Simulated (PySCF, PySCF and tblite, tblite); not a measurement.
# C5H7O2S+: a path driven as rotation about a bond, and NMR exchange, part 2 of 2

PySCF and tblite. Atoms count from 0. The steps go on from the part before.

## 8. Shieldings, saddle of leg 1: PBE/pcSseg-1

What the job is given:

```
{"job": {"kind": "nmr", "xc": "PBE", "basis": "pcSseg-1", "pop": false}, "charge": 1, "multiplicity": 1}
C      2.257391     0.348343    -0.029587
C      1.192723    -0.416994     0.548418
C     -0.183685    -0.092760     0.455861
C     -1.200444     0.362729     1.173431
S     -2.368033     0.163828    -0.217834
O     -3.281190    -0.904206    -0.055561
O     -2.727751     1.384113    -0.839599
C     -0.692712    -0.449062    -0.926189
H      1.938560     1.253944    -0.540271
H      2.908017    -0.268532    -0.663413
H      2.945768     0.609143     0.792164
H      1.449579    -1.357989     1.035121
H     -1.253697     0.722532     2.184314
H     -0.311536     0.153429    -1.746881
H     -0.672989    -1.508518    -1.169974
```

Standard output:

```text
coarse grid: 13568 points
cycle   1  E = -741.8663418574  dE =  2.130e+00  |g| = 1.292e+00  |ddm| = 3.941e+00
cycle   2  E = -734.8839039805  dE =  6.982e+00  |g| = 4.799e+00  |ddm| = 5.173e+00
cycle   3  E = -741.9123333820  dE = -7.028e+00  |g| = 9.902e-01  |ddm| = 4.834e+00
cycle   4  E = -742.1438116122  dE = -2.315e-01  |g| = 4.441e-01  |ddm| = 1.634e+00
cycle   5  E = -742.1625024518  dE = -1.869e-02  |g| = 3.618e-01  |ddm| = 8.032e-01
cycle   6  E = -742.1998269509  dE = -3.732e-02  |g| = 5.120e-02  |ddm| = 4.220e-01
cycle   7  E = -742.2003630059  dE = -5.361e-04  |g| = 2.892e-02  |ddm| = 7.172e-02
cycle   8  E = -742.2005439958  dE = -1.810e-04  |g| = 1.250e-02  |ddm| = 4.176e-02
cycle   9  E = -742.2005782630  dE = -3.427e-05  |g| = 5.658e-03  |ddm| = 1.516e-02
cycle  10  E = -742.2005833269  dE = -5.064e-06  |g| = 2.728e-03  |ddm| = 5.358e-03
final grid: 127808 points
cycle  11  E = -742.2960182927  dE =  5.859e-05  |g| = 2.433e-02  |ddm| = 6.112e-02
cycle  12  E = -742.2942778516  dE =  1.740e-03  |g| = 8.262e-02  |ddm| = 1.153e-01
cycle  13  E = -742.2961048063  dE = -1.827e-03  |g| = 1.420e-02  |ddm| = 1.051e-01
cycle  14  E = -742.2961626777  dE = -5.787e-05  |g| = 3.892e-03  |ddm| = 1.685e-02
cycle  15  E = -742.2961655678  dE = -2.890e-06  |g| = 1.185e-03  |ddm| = 3.698e-03
cycle  16  E = -742.2961659950  dE = -4.272e-07  |g| = 7.025e-04  |ddm| = 2.154e-03
cycle  17  E = -742.2961660867  dE = -9.171e-08  |g| = 1.737e-04  |ddm| = 5.778e-04
cycle  18  E = -742.2961660928  dE = -6.131e-09  |g| = 6.576e-05  |ddm| = 2.055e-04
cycle  19  E = -742.2961660939  dE = -1.086e-09  |g| = 3.060e-05  |ddm| = 9.983e-05
cycle  20  E = -742.2961660941  dE = -2.246e-10  |g| = 6.321e-06  |ddm| = 3.370e-05
converged SCF energy = -742.2961660941

GIAO shielding tensors (ppm)
atom      isotropic    diamagn.    paramagn.     s11        s22        s33       span
  0 C      130.229     252.265    -122.037     80.033    142.733    167.921     87.888
  1 C      -94.308     256.462    -350.770   -249.951   -177.512    144.537    394.488
  2 C       15.899     267.829    -251.929    -51.368     -3.711    102.777    154.145
  3 C        2.069     253.006    -250.937    -65.543     -6.952     78.701    144.244
  4 S      207.231    1051.815    -844.584     42.851     75.894    502.948    460.098
  5 O      -46.292     394.439    -440.731   -133.075    -58.334     52.533    185.609
  6 O        7.321     395.711    -388.390    -88.400     -8.072    118.435    206.835
  7 C       85.504     257.988    -172.484     51.618     69.433    135.460     83.841
  8 H       27.586      30.364      -2.778     24.575     27.972     30.211      5.636
  9 H       26.576      25.997       0.579     24.244     24.862     30.622      6.378
 10 H       27.205      24.926       2.279     23.918     24.783     32.912      8.994
 11 H       19.989      29.697      -9.708     12.830     22.015     25.122     12.292
 12 H       23.059      31.879      -8.820     19.927     23.932     25.318      5.391
 13 H       26.820      31.681      -4.862     24.964     26.910     28.585      3.621
 14 H       26.436      30.930      -4.493     24.409     27.066     27.834      3.425
```

It took 37 s on 1 thread of AMD EPYC 7B13, shared host; peak memory 0.66 GiB.

Key values: HOMO -11.94 eV, LUMO -10.25 eV.

## 9. Shieldings, end: PBE/pcSseg-1

What the job is given:

```
{"job": {"kind": "nmr", "xc": "PBE", "basis": "pcSseg-1", "pop": false}, "charge": 1, "multiplicity": 1}
C      2.164876     0.371427    -0.140440
C      1.055107    -0.585893     0.219629
C     -0.308174    -0.085251     0.417801
C     -1.126634     0.653053     1.140980
S     -3.537652     0.482950    -0.212105
O     -3.095543    -0.327999    -1.273944
O     -2.471317     0.848798     0.829960
C     -0.049328    -0.907363    -0.763905
H      1.804398     1.156274    -0.800018
H      2.960076    -0.170416    -0.646488
H      2.578697     0.828829     0.754742
H      1.370500    -1.383376     0.883066
H     -0.858830     1.173668     2.048900
H     -0.048764    -0.417006    -1.728029
H     -0.453442    -1.908780    -0.799412
```

Standard output:

```text
coarse grid: 13568 points
cycle   1  E = -741.9796727851  dE =  1.912e+00  |g| = 1.087e+00  |ddm| = 3.903e+00
cycle   2  E = -739.4416860698  dE =  2.538e+00  |g| = 3.058e+00  |ddm| = 3.482e+00
cycle   3  E = -742.0679987821  dE = -2.626e+00  |g| = 9.247e-01  |ddm| = 3.243e+00
cycle   4  E = -742.2311662406  dE = -1.632e-01  |g| = 3.166e-01  |ddm| = 1.049e+00
cycle   5  E = -742.2399692751  dE = -8.803e-03  |g| = 2.253e-01  |ddm| = 3.645e-01
cycle   6  E = -742.2447695580  dE = -4.800e-03  |g| = 1.848e-01  |ddm| = 3.968e-01
cycle   7  E = -742.2541204315  dE = -9.351e-03  |g| = 2.745e-02  |ddm| = 2.072e-01
cycle   8  E = -742.2543227087  dE = -2.023e-04  |g| = 7.859e-03  |ddm| = 3.429e-02
cycle   9  E = -742.2543377061  dE = -1.500e-05  |g| = 3.067e-03  |ddm| = 1.081e-02
cycle  10  E = -742.2543400904  dE = -2.384e-06  |g| = 9.147e-04  |ddm| = 3.448e-03
final grid: 127808 points
cycle  11  E = -742.3502426503  dE =  2.868e-05  |g| = 2.190e-02  |ddm| = 4.671e-02
cycle  12  E = -742.3489791398  dE =  1.264e-03  |g| = 6.551e-02  |ddm| = 9.334e-02
cycle  13  E = -742.3500982230  dE = -1.119e-03  |g| = 3.246e-02  |ddm| = 1.005e-01
cycle  14  E = -742.3503556311  dE = -2.574e-04  |g| = 4.850e-03  |ddm| = 2.499e-02
cycle  15  E = -742.3503629519  dE = -7.321e-06  |g| = 1.636e-03  |ddm| = 5.193e-03
cycle  16  E = -742.3503634619  dE = -5.100e-07  |g| = 6.383e-04  |ddm| = 1.250e-03
cycle  17  E = -742.3503635961  dE = -1.342e-07  |g| = 1.503e-04  |ddm| = 9.386e-04
cycle  18  E = -742.3503636030  dE = -6.891e-09  |g| = 5.249e-05  |ddm| = 2.167e-04
cycle  19  E = -742.3503636036  dE = -5.712e-10  |g| = 1.762e-05  |ddm| = 5.959e-05
converged SCF energy = -742.3503636036

GIAO shielding tensors (ppm)
atom      isotropic    diamagn.    paramagn.     s11        s22        s33       span
  0 C      158.840     246.126     -87.285    139.102    150.963    186.456     47.354
  1 C      146.402     254.632    -108.231    107.403    150.089    181.713     74.310
  2 C       -6.180     265.039    -271.220   -119.139    -84.985    185.583    304.722
  3 C       20.191     257.806    -237.615    -31.842     30.925     61.490     93.333
  4 S     -141.183    1056.970   -1198.153   -521.173    -64.425    162.050    683.224
  5 O     -255.910     396.091    -652.001   -634.060   -255.307    121.636    755.697
  6 O      -85.158     398.039    -483.197   -406.940     -4.020    155.486    562.426
  7 C      153.207     254.622    -101.415    117.357    153.468    188.796     71.439
  8 H       30.652      30.332       0.319     26.756     28.897     36.301      9.545
  9 H       29.080      27.201       1.879     24.837     26.661     35.742     10.906
 10 H       29.431      28.526       0.905     24.860     27.101     36.332     11.472
 11 H       28.229      30.688      -2.459     23.063     25.973     35.650     12.588
 12 H       22.732      30.639      -7.907     19.393     22.773     26.029      6.636
 13 H       29.372      32.142      -2.769     25.446     27.117     35.555     10.109
 14 H       28.856      31.072      -2.216     23.984     26.151     36.433     12.449
```

It took 36 s on 1 thread of AMD EPYC 7B13, shared host; peak memory 0.64 GiB.

In short: HOMO -11.79 eV, LUMO -10.11 eV.

## 10. Kinetics and line shapes

What the job is given:

```
{"job": {"smiles": "C[CH+]C1=CS(=O)(=O)C1", "charge": 1, "mult": 1, "motion": "rotation", "what": "allyl or dienyl ion", "atoms": [2, 1], "drives": [{"terms": [["t", [3, 2, 1, 0], 0.25], ["t", [3, 2, 1, 11], 0.25], ["t", [7, 2, 1, 0], 0.25], ["t", [7, 2, 1, 11], 0.25]], "by": 180, "n": 12}], "study": "path", "level": {"kind": "nmr", "xc": "PBE", "basis": "pcSseg-1"}, "fields": [100, 700, 800], "first": 1, "seed": 911, "kind": "path"}, "charge": 1, "multiplicity": 1}
C      2.316692    -0.052487    -0.140030
C      1.192619    -0.050975     0.749785
C     -0.146962    -0.009571     0.355010
C     -1.237746     0.047586     1.184611
S     -2.394361     0.028822    -0.265753
O     -3.023773    -1.243289    -0.286413
O     -3.111369     1.235894    -0.434295
C     -0.709958     0.007893    -1.036566
H      2.058506    -0.012057    -1.194676
H      2.944655    -0.931226     0.071443
H      3.006203     0.761253     0.128035
H      1.390136    -0.072835     1.818300
H     -1.288640     0.004828     2.262790
H     -0.489056     0.902848    -1.611700
H     -0.516498    -0.888063    -1.619871
```

Standard output:

```text
stationary points (kcal/mol above the start)
  n  kind          group   xTB      DFT    lowest mode
  0  minimum      C1       0.00     0.00      33.3
  1  saddle       C1       9.96    16.29    -203.7
  2  minimum      C1     -49.43   -16.85      31.4

GFN2-xTB energies: T/K, barrier G, reaction G (kcal/mol), k forward, k back (1/s)
 150.00     9.55   -47.58     0.0381   1.82e-71
 200.00     9.65   -47.66        120   9.89e-51
 250.00     9.75   -47.74   1.55e+04   2.87e-38
 298.15     9.86   -47.80   3.67e+05   3.34e-30
 350.00     9.98   -47.86   4.25e+06   5.54e-24
 400.00    10.11   -47.90    2.5e+07   1.68e-19
 500.00    10.37   -47.96   3.06e+08   3.34e-13

PBE/pcSseg-1 + D3(BJ) energies: T/K, barrier G, reaction G (kcal/mol), k forward, k back (1/s)
 150.00    15.89   -15.00   2.23e-11    3.1e-33
 200.00    15.98   -15.09   1.43e-05   4.67e-22
 250.00    16.09   -15.16     0.0449   2.49e-15
 298.15    16.20   -15.23       8.33   5.74e-11
 350.00    16.32   -15.28        470   1.35e-07
 400.00    16.44   -15.33   8.64e+03   3.65e-05
 500.00    16.70   -15.38   5.21e+05     0.0985
```

Barriers by level (kcal/mol; entropies in cal/(mol K)). Zero-point and thermal terms come from xTB in every row. ΔG‡ leaves symmetry out; the rate counts one path; effective ΔG‡, where given, is the barrier that would give that rate by Eyring's equation alone:

```tsv
level	ΔE‡	with zero-point	ΔH‡	ΔS‡	ΔG‡ (298 K)	ΔE of reaction	k at 298 K (1/s)	effective ΔG‡
GFN2-xTB	9.95	9.36	8.95	-3.0	9.86	-49.43	3.7e+05	9.86
PBE/pcSseg-1 + D3(BJ)	16.29	15.70	15.29	-3.0	16.20	-16.85	8.3	16.20
```

Sites that the driver pairs across this motion, and where their lines would merge (no couplings; faster rotations or exchange between molecules can average them sooner):

```tsv
nucleus	sites: shielding (ppm)	proton frequency (MHz)	spread (Hz)	coalescence (K)	lines at 298 K
13C	C1: -54.3; C1 (end): 146.4	800	40377	not given	–
17O	O5: 8.1; O5 (end): -255.9	800	28647	not given	–
13C	C3: -60.5; C3 (end): 20.2	800	16228	not given	–
17O	O6: 27.6; O6 (end): -85.2	800	12238	not given	–
13C	C7: 102.5; C7 (end): 153.2	800	10201	not given	–
13C	C2: 25.6; C2 (end): -6.2	800	6387	not given	–
1H	H11: 21.23; H11 (end): 28.23	800	5596	not given	–
13C	C0: 139.2; C0 (end): 158.8	800	3951	not given	–
```

A dash: the driver gave no coalescence for this row (it judged the minor form too scarce).

Rows that set an atom against itself at the end compare its shielding in the two forms.

Lines of quadrupolar nuclei are broad, so their coalescence could hardly be seen.

## 11. What came out

The summary covers parts 1 to 2.

| quantity | value |
| --- | --- |
| barrier (PBE/pcSseg-1 + D3(BJ)) | ΔE‡ 16.3, ΔG‡(298 K) 16.2 kcal/mol |
| barrier (GFN2-xTB) | ΔE‡ 9.9 kcal/mol |
| rate at 298 K | 8.3 s⁻¹ |
| end of the path | -16.9 kcal/mol from the start |

What this shows: DFT puts the top 16.3 kcal/mol above the start (xTB: 9.9); the rate from the DFT barrier is 8.3 s⁻¹ at 298 K. An error of 1.4 kcal/mol changes that rate tenfold. It was not proven that each saddle links the two ends. Bonds changed along the way.
